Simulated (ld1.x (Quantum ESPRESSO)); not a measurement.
**A PAW potential for Ni, from input to tests**

Do these settings give a usable potential? It is generated, then checked for transferability, scattering, ghosts and hardness.

The numbers are computed with ld1.x (Quantum ESPRESSO) 7.5 (PBE, scalar-relativistic, spin-unpolarised reference atom).

### Step 1. The design

The settings as typed:

```json
{
  "element": "nickel (Ni, Z = 28)",
  "type": "PAW",
  "frozen core": "[Ne] 3s2",
  "valence charge": "16",
  "reference configuration": "3p6 3d8 4s1 4p0 (charge +1)",
  "partial waves": "4s (bound): rcut 1.75, rcutus 1.95 bohr; 4s channel at 1.3 Ry: rcut 1.75, rcutus 1.95 bohr; 3p (bound): rcut 1.20, rcutus 1.30 bohr; 4p (bound, empty): rcut 1.20, rcutus 1.30 bohr; 3d (bound): rcut 0.80, rcutus 1.00 bohr; 3d channel at -1 Ry: rcut 0.80, rcutus 1.00 bohr",
  "local potential": "all-electron potential smoothed inside 1.75 bohr (lloc = -1)",
  "core correction": "Bessel-smoothed model core inside 1.00 bohr",
  "augmentation charge": "PSQ, inside the norm-conserving radii"
}
```

The outer shells as boxes (Hund's rule for the drawing; the calculation is spin-unpolarised):

```
[Ne] core
3s [↑↓]
3p [↑↓][↑↓][↑↓]
3d [↑↓][↑↓][↑↓][↑ ][↑ ]
4s [↑ ]
4p [  ][  ][  ]
```

### Step 2. Generation

Input file Ni.in:

```
 &input
   title='Ni', zed=28., rel=1, dft='PBE', iswitch=3,
   config='[Ar] 3d8 4s1 4p0',
   nld=3, rlderiv=2.15, eminld=-8.0, emaxld=5.0, deld=0.04
 /
 &inputp
   pseudotype=3, lpaw=.true., tm=.true., lloc=-1, rcloc=1.75,
   nlcc=.true., new_core_ps=.true., rcore=1.00,
   which_augfun='PSQ', rmatch_augfun_nc=.true.,
   file_pseudopw='Ni.UPF', file_wfcaegen='ae.wfc', file_wfcncgen='nc.wfc', file_beta='beta', file_chi='chi', file_wfcusgen='us.wfc'
 /
6
4S  1  0   1.00   0.00  1.75  1.95  0.0
4S  1  0   0.00   1.30  1.75  1.95  0.0
3P  2  1   6.00   0.00  1.20  1.30  0.0
4P  3  1   0.00   0.00  1.20  1.30  0.0
3D  3  2   8.00   0.00  0.80  1.00  0.0
3D  3  2   0.00  -1.00  0.80  1.00  0.0
 &test
   configts(1)='3p6 3d8 4s1 4p0'
 /
```

The run is started by

```sh
$ ld1.x < Ni.in > Ni.out
```

Output in Ni.out (without the banner and most projector matrices):

```text
     Program LD1 v.7.5
     --------------------------- All-electron run ----------------------------

     Ni
     scalar relativistic calculation

     atomic number is 28.00
     dft =PBE   lsd =0 sic =0 latt =0  beta=0.20 tr2=1.0E-14
     Exchange-correlation= PBE
                           (   1   4   3   4   0   0   0)
     mesh =1195 r(mesh) =  98.77016 a.u. xmin = -7.00 dx = 0.01250
     1 Ry =  13.60569312 eV, c = 137.03599908

     n l     nl                  e(Ry)          e(Ha)          e(eV)
     1 0     1S 1( 2.00)      -604.2594      -302.1297     -8221.3681
     2 0     2S 1( 2.00)       -72.8221       -36.4111      -990.7952
     2 1     2P 1( 6.00)       -62.7431       -31.3715      -853.6627
     3 0     3S 1( 2.00)        -8.8322        -4.4161      -120.1677
     3 1     3P 1( 6.00)        -5.9174        -2.9587       -80.5105
     3 2     3D 1( 8.00)        -1.3174        -0.6587       -17.9241
     4 0     4S 1( 1.00)        -0.9690        -0.4845       -13.1838
     4 1     4P 1( 0.00)        -0.5573        -0.2787        -7.5825

     final scf error:  6.5E-15 reached in  30 iterations

     Etot =   -3040.392221 Ry,   -1520.196111 Ha,  -41366.643535 eV

     Ekin =    3082.650373 Ry,    1541.325186 Ha,   41941.594975 eV
     Encl =   -7279.716439 Ry,   -3639.858220 Ha,  -99045.587898 eV
     Eh   =    1282.736655 Ry,     641.368328 Ha,   17452.521292 eV
     Exc  =    -126.062810 Ry,     -63.031405 Ha,   -1715.171904 eV

     normalization and overlap integrals

     s(1S/1S) =  1.000000  <r> =   0.0541  <r2> =    0.0039  r(max) =   0.0353
     s(2S/2S) =  1.000000  <r> =   0.2449  <r2> =    0.0708  r(max) =   0.2055
     s(2P/2P) =  1.000000  <r> =   0.2153  <r2> =    0.0569  r(max) =   0.1641
     s(3S/3S) =  1.000000  <r> =   0.7404  <r2> =    0.6333  r(max) =   0.6410
     s(3P/3P) =  1.000000  <r> =   0.7789  <r2> =    0.7166  r(max) =   0.6491
     s(3D/3D) =  1.000000  <r> =   0.9910  <r2> =    1.3076  r(max) =   0.6331
     s(4S/4S) =  1.000000  <r> =   2.5428  <r2> =    7.4295  r(max) =   2.1282
     s(4P/4P) =  1.000000  <r> =   3.2859  <r2> =   12.5165  r(max) =   2.6988

     ------------------------ End of All-electron run ------------------------

     --------------------- Generating PAW atomic setup --------------------

      Generating local potential from pseudized AE potential:
      Matching radius rcloc =   1.7500

      Local pseudo, rcloc= 1.764 Estimated cut-off energy=     7.60 Ry

      Computing core charge for nlcc:

       r > 1.01 : true rho core
      Core charge pseudized with two Bessel functions
      Integrated core pseudo-charge :   2.69
      Wfc-us  4S rcutus= 1.950  Estimated cut-off energy=    11.34 Ry
      Wfc-us  4S rcutus= 1.950  Estimated cut-off energy=    15.16 Ry
      Wfc-us  3P rcutus= 1.307  Estimated cut-off energy=    49.43 Ry
      Wfc-us  4P rcutus= 1.307  Estimated cut-off energy=    92.87 Ry
      Wfc-us  3D rcutus= 0.993  Estimated cut-off energy=   115.69 Ry
      Wfc-us  3D rcutus= 0.993  Estimated cut-off energy=   116.97 Ry

     Required augmentation: PSQ   radius:    1.950000

     Q pseudized with Bessel functions
     Expected ecutrho=     661.0190 due to l1=  2   l2=  2

     Estimated PAW energy = -347.875242 Ryd

     The PAW screened D coefficients
     0.66819     0.81754     0.00000     0.00000     0.00000     0.00000
     0.81754     1.00867     0.00000     0.00000     0.00000     0.00000
     0.00000     0.00000    -6.50103    -1.43551     0.00000     0.00000
     0.00000     0.00000    -1.43551    -1.13020     0.00000     0.00000
     0.00000     0.00000     0.00000     0.00000    -6.16883    -3.95467
     0.00000     0.00000     0.00000     0.00000    -3.95467    -2.53571

     The PAW descreened D coefficients (US)
     0.57755     0.50568     0.00000     0.00000     0.00000     0.00000
     0.50568     0.43243     0.00000     0.00000     0.00000     0.00000
     0.00000     0.00000    -3.25885    -1.91401     0.00000     0.00000
     0.00000     0.00000    -1.91401    -1.84720     0.00000     0.00000
     0.00000     0.00000     0.00000     0.00000    -4.45794    -2.82171
     0.00000     0.00000     0.00000     0.00000    -2.82171    -1.78639

     ------------------- End of pseudopotential generation -------------------

     [... the all-electron block is printed once more ...]


     Computing logarithmic derivative in   2.14163
     Computing logarithmic derivative in   2.14163
     Computing the partial wave expansion
     R is outside the sphere for l=    0 j= 0.00
     R is outside the sphere for l=    0 j= 0.00
     R is outside the sphere for l=    1 j= 0.00
     R is outside the sphere for l=    1 j= 0.00
     R is outside the sphere for l=    2 j= 0.00
     R is outside the sphere for l=    2 j= 0.00

     ---------------------- Testing the pseudopotential ----------------------

     Ni
     scalar relativistic calculation

     atomic number is 28.00   valence charge is 16.00
     dft = SLA  PW   PBX  PBC   lsd =0 sic =0 latt =0  beta=0.20 tr2=1.0E-14
     mesh =1195 r(mesh) =  98.77016 xmin = -7.00 dx = 0.01250

     n l     nl             e AE (Ry)        e PS (Ry)    De AE-PS (Ry)
     2 1     3P   1( 6.00)       -5.91742       -5.91742        0.00000
     3 2     3D   1( 8.00)       -1.31740       -1.31740        0.00000
     1 0     4S   1( 1.00)       -0.96899       -0.96899        0.00000
     3 1     4P   1( 0.00)       -0.55731       -0.55730       -0.00000

     eps = 8.6E-16  iter =  4

     Etot =   -3040.392221 Ry,   -1520.196111 Ha,  -41366.643535 eV
     Etotps =  -347.875249 Ry,    -173.937625 Ha,   -4733.083884 eV

     Ekin =     315.812811 Ry,     157.906406 Ha,    4296.852194 eV
     Encl =    -753.143646 Ry,    -376.571823 Ha,  -10247.041330 eV
     Ehrt =     215.518391 Ry,     107.759196 Ha,    2932.277094 eV
     Ecxc =    -126.062805 Ry,     -63.031403 Ha,   -1715.171842 eV
     (Ecc =      -4.070743 Ry,      -2.035372 Ha,     -55.385283 eV)

     ---------------------- End of pseudopotential test ----------------------
```

It took 1.4 s on 1 thread of Neoverse-V1, shared host. (Generation and the later configuration tests together.)

All-electron and pseudo partial waves u(r) = r·R(r), from the program's wave files:

| r (bohr) | 3d AE | 3d PS |
| --- | --- | --- |
| 0.098 | 0.0904 | 0.0104 |
| 0.195 | 0.3477 | 0.0752 |
| 0.292 | 0.6161 | 0.2197 |
| 0.390 | 0.8166 | 0.4300 |
| 0.488 | 0.9346 | 0.6539 |
| 0.585 | 0.9827 | 0.8312 |
| 0.682 | 0.9823 | 0.9278 |
| 0.780 | 0.9509 | 0.9423 |
| 0.878 | 0.9020 | 0.9027 |
| 0.975 | 0.8451 | 0.8451 |
| 1.072 | 0.7852 | 0.7852 |
| 1.170 | 0.7248 | 0.7248 |
| 1.268 | 0.6665 | 0.6665 |
| 1.365 | 0.6119 | 0.6119 |
| 1.463 | 0.5602 | 0.5602 |
| 1.560 | 0.5128 | 0.5128 |
| 1.658 | 0.4685 | 0.4685 |
| 1.755 | 0.4282 | 0.4282 |
| 1.852 | 0.3912 | 0.3912 |
| 1.950 | 0.3569 | 0.3569 |
| 2.047 | 0.3258 | 0.3258 |
| 2.145 | 0.2971 | 0.2971 |
| 2.242 | 0.2710 | 0.2710 |
| 2.340 | 0.2470 | 0.2470 |
| 2.438 | 0.2249 | 0.2249 |
| 2.535 | 0.2050 | 0.2050 |

### Step 3. Testing the new file in other configurations

Input file Ni.test.in:

```
 &input
   title='Ni', zed=28., rel=1, dft='PBE', iswitch=2,
   config='[Ar] 3d8 4s1 4p0'
 /
 &test
   file_pseudo='Ni.UPF', nconf=8,
   configts(1)='3p6 3d8 4s1 4p0',
   configts(2)='3p6 3d8 4s2 4p0',
   configts(3)='3p6 3d8 4s0 4p0',
   configts(4)='3p6 3d7 4s0 4p0',
   configts(5)='3p6 3d8.5 4s1.5 4p0',
   configts(6)='3p6 3d7 4s2 4p1',
   configts(7)='3p5 3d8 4s2 4p0',
   configts(8)='3p6 3d8 4s0 4p1'
 /
```

The run is started by

```sh
$ ld1.x < Ni.test.in > Ni.test.out
```

Ni.test.out, the pseudopotential blocks:

```text
     ---------------------- Testing the pseudopotential ----------------------

     Ni
     scalar relativistic calculation

     atomic number is 28.00   valence charge is 16.00
     dft =SLA  PW   PBX  PBC   lsd =0 sic =0 latt =0  beta=0.20 tr2=1.0E-14
     mesh =1195 r(mesh) =  98.77016 xmin = -7.00 dx = 0.01250

     n l     nl             e AE (Ry)        e PS (Ry)    De AE-PS (Ry)
     2 1     3P   1( 6.00)       -5.91742       -5.91742        0.00000
     3 2     3D   1( 8.00)       -1.31740       -1.31740        0.00000
     1 0     4S   1( 1.00)       -0.96899       -0.96899        0.00000
     3 1     4P   1( 0.00)       -0.55731       -0.55730       -0.00000

     eps = 8.6E-16  iter =  4

     Etot =   -3040.392221 Ry,   -1520.196111 Ha,  -41366.643535 eV
     Etotps =  -347.875249 Ry,    -173.937625 Ha,   -4733.083884 eV

     Ekin =     315.812811 Ry,     157.906406 Ha,    4296.852194 eV
     Encl =    -753.143646 Ry,    -376.571823 Ha,  -10247.041330 eV
     Ehrt =     215.518391 Ry,     107.759196 Ha,    2932.277094 eV
     Ecxc =    -126.062805 Ry,     -63.031403 Ha,   -1715.171842 eV
     (Ecc =      -4.070743 Ry,      -2.035372 Ha,     -55.385283 eV)

     ---------------------- End of pseudopotential test ----------------------

     ---------------------- Testing the pseudopotential ----------------------

     Ni
     [...]
     n l     nl             e AE (Ry)        e PS (Ry)    De AE-PS (Ry)
     2 1     3P   1( 6.00)       -5.24690       -5.24721        0.00031
     3 2     3D   1( 8.00)       -0.65222       -0.65249        0.00027
     1 0     4S   1( 2.00)       -0.41473       -0.41470       -0.00003
     3 1     4P   1( 0.00)       -0.09004       -0.09004       -0.00000

     eps = 1.8E-15  iter = 14

     Etot =   -3041.077413 Ry,   -1520.538706 Ha,  -41375.966038 eV
     Etotps =  -348.560492 Ry,    -174.280246 Ha,   -4742.407086 eV
     dEtot_ae =      -0.685191 Ry
     dEtot_ps =      -0.685243 Ry,   Delta E=       0.000051 Ry

     [...]
     ---------------------- End of pseudopotential test ----------------------

     ---------------------- Testing the pseudopotential ----------------------

     Ni
     [...]
     n l     nl             e AE (Ry)        e PS (Ry)    De AE-PS (Ry)
     2 1     3P   1( 6.00)       -6.69549       -6.69519       -0.00030
     3 2     3D   1( 8.00)       -2.08483       -2.08456       -0.00027
     1 0     4S   1( 0.00)       -1.59120       -1.59132        0.00012
     3 1     4P   1( 0.00)       -1.10409       -1.10414        0.00005

     eps = 1.1E-15  iter =  9

     Etot =   -3039.116953 Ry,   -1519.558476 Ha,  -41349.292622 eV
     Etotps =  -346.599801 Ry,    -173.299900 Ha,   -4715.730524 eV
     dEtot_ae =       1.275269 Ry
     dEtot_ps =       1.275448 Ry,   Delta E=      -0.000180 Ry

     [...]
     ---------------------- End of pseudopotential test ----------------------
```

5 tests gave no usable energy difference (3p6 3d7 4s0 4p0; 3p6 3d8.5 4s1.5 4p0; 3p6 3d7 4s2 4p1; 3p5 3d8 4s2 4p0; others); the test run stopped with "negative rho".

The tests as a table, with energies relative to 3p6 3d8 4s1 4p0.

| valence configuration | charge | ΔE all-electron (eV) | error AE − PS (meV) |
| --- | --- | --- | --- |
| 3p6 3d8 4s2 4p0 | 0 | -9.322 | +0.7 |
| 3p6 3d8 4s0 4p0 | +2 | 17.351 | -2.4 |

### Step 4. Logarithmic derivatives

Taken from the files of the generation run. The phase is arctan(r·u′/u) with u = r·R, unwrapped, with energies in Ry. A pole is an energy at which the radial function vanishes at the test radius. The pseudo phase is shifted by a multiple of π to meet the all-electron one at the reference energy. Levels narrower than the energy grid can be missing from the poles. The last column is the largest difference on the grid between −1 and +1 Ry.

| channel | radius (bohr) | reference (Ry) | poles AE | poles PS | window around the reference with phases within 0.05 rad (Ry) | largest difference near zero (rad) |
| --- | --- | --- | --- | --- | --- | --- |
| s | 2.14 | -0.97 | 2.37 | 2.36, 4.64 | below 4.2 | 0.000 |
| p | 2.14 | -0.56 | -5.88, 3.67 | -5.88, 3.68 | the whole range | 0.000 |
| d | 2.14 | -1.32 | -1.10 | -1.10 | the whole range | 0.001 |

Phases (rad) along the scan:

| E (Ry) | d AE | d PS | p AE | p PS |
| --- | --- | --- | --- | --- |
| -8.00 | 1.402 | 1.402 | 1.386 | 1.386 |
| -7.52 | 1.396 | 1.396 | 1.377 | 1.377 |
| -7.04 | 1.390 | 1.390 | 1.366 | 1.366 |
| -6.56 | 1.383 | 1.383 | 1.346 | 1.346 |
| -6.08 | 1.375 | 1.375 | 1.239 | 1.239 |
| -5.60 | 1.367 | 1.367 | -1.744 | -1.744 |
| -5.12 | 1.356 | 1.356 | -1.782 | -1.782 |
| -4.64 | 1.344 | 1.344 | -1.804 | -1.804 |
| -4.16 | 1.329 | 1.329 | -1.824 | -1.824 |
| -3.68 | 1.310 | 1.310 | -1.848 | -1.848 |
| -3.20 | 1.285 | 1.285 | -1.876 | -1.876 |
| -2.72 | 1.248 | 1.248 | -1.912 | -1.912 |
| -2.24 | 1.181 | 1.181 | -1.961 | -1.961 |
| -1.76 | 0.973 | 0.973 | -2.032 | -2.032 |
| -1.28 | -1.252 | -1.252 | -2.144 | -2.144 |
| -0.80 | -1.737 | -1.737 | -2.343 | -2.343 |
| -0.32 | -1.858 | -1.858 | -2.742 | -2.742 |
| 0.16 | -1.957 | -1.958 | -3.428 | -3.428 |
| 0.64 | -2.085 | -2.085 | -4.007 | -4.007 |
| 1.12 | -2.297 | -2.298 | -4.304 | -4.304 |
| 1.60 | -2.717 | -2.719 | -4.460 | -4.460 |
| 2.08 | -3.435 | -3.435 | -4.554 | -4.553 |
| 2.56 | -4.013 | -4.012 | -4.617 | -4.617 |
| 3.04 | -4.300 | -4.299 | -4.664 | -4.664 |
| 3.52 | -4.451 | -4.449 | -4.702 | -4.701 |
| 4.00 | -4.542 | -4.540 | -4.734 | -4.733 |
| 4.48 | -4.604 | -4.602 | -4.763 | -4.762 |
| 4.96 | -4.651 | -4.648 | -4.791 | -4.790 |

### Step 5. Plane-wave convergence, by spherical Bessel functions

This step uses the generator's waves and projectors in a separate script. Basis: spherical Bessel functions vanishing at 20 bohr, q² up to the cutoff; potential fixed at the reference.

All-electron valence levels (Ry): 4s -0.9690, 3p -5.9174, 4p -0.5573, 3d -1.3174. The lowest levels of each channel (Ry) by cutoff; the last column sums, over occupied levels, occupation times the distance from the level at 400 Ry. A positive value at high cutoff is not a bound level.

| cutoff (Ry) | s #1 | p #1 | p #2 | d #1 | f #1 | Σ f·Δε (mRy) |
| --- | --- | --- | --- | --- | --- | --- |
| 8 | -0.9667 | -3.6656 | -0.3933 | -0.2207 | -0.0516 | 22287.1 |
| 15 | -0.9688 | -5.3030 | -0.4689 | -0.2371 | -0.0516 | 12329.3 |
| 25 | -0.9690 | -5.8065 | -0.5001 | -0.2780 | -0.0516 | 8981.7 |
| 40 | -0.9690 | -5.9091 | -0.5186 | -0.5702 | -0.0516 | 6028.5 |
| 55 | -0.9690 | -5.9165 | -0.5396 | -1.0063 | -0.0516 | 2495.1 |
| 70 | -0.9690 | -5.9168 | -0.5548 | -1.2265 | -0.0516 | 731.7 |
| 100 | -0.9690 | -5.9173 | -0.5569 | -1.3138 | -0.0516 | 30.1 |
| 140 | -0.9690 | -5.9174 | -0.5573 | -1.3164 | -0.0516 | 8.8 |
| 200 | -0.9690 | -5.9174 | -0.5573 | -1.3173 | -0.0516 | 1.1 |
| 230 | -0.9690 | -5.9174 | -0.5573 | -1.3174 | -0.0516 | 0.9 |
| 300 | -0.9690 | -5.9174 | -0.5573 | -1.3175 | -0.0516 | 0.2 |
| 400 | -0.9690 | -5.9174 | -0.5573 | -1.3175 | -0.0516 | 0.0 |

The sum stays within 10 mRy from 140 Ry and within 1 mRy from 230 Ry. The sum leaves out empty levels, which can need more. Ghost test: no level below the all-electron spectrum of its channel (s, p, d, f tested).

### Step 6. Summary of results

| quantity | value |
| --- | --- |
| cutoffs for 10 and 1 mRy, occupied levels | 140 Ry and 230 Ry |
| bound ghosts | none found |
| largest test error (AE − PS) | -2.4 meV, for 3p6 3d8 4s0 4p0 (5 tests unsolved) |
| largest phase difference near zero energy, channels read | 0.001 rad |
| lowest eigenvalue of the overlap (Bessel basis) | 0.112 (p) |
| density cutoff estimated by the generator | 661 Ry |

By total energies transferability is very good where solved: the largest error is 2.4 meV on 17.4 eV, for 3p6 3d8 4s0 4p0. The test run broke off, so later configurations gave nothing; the verdict rests on few tests. The potential is very hard: the looser tolerance needs 140 Ry. The slowest occupied level is 3d: taken alone it needs 160 Ry to come within 1 mRy, against 55 Ry for 3p. The Bessel-basis test finds no level below the valence levels. Near zero energy the phases of the channels with partial waves agree within 0.001 rad. These are tests on the free atom; a crystal test is still owed.
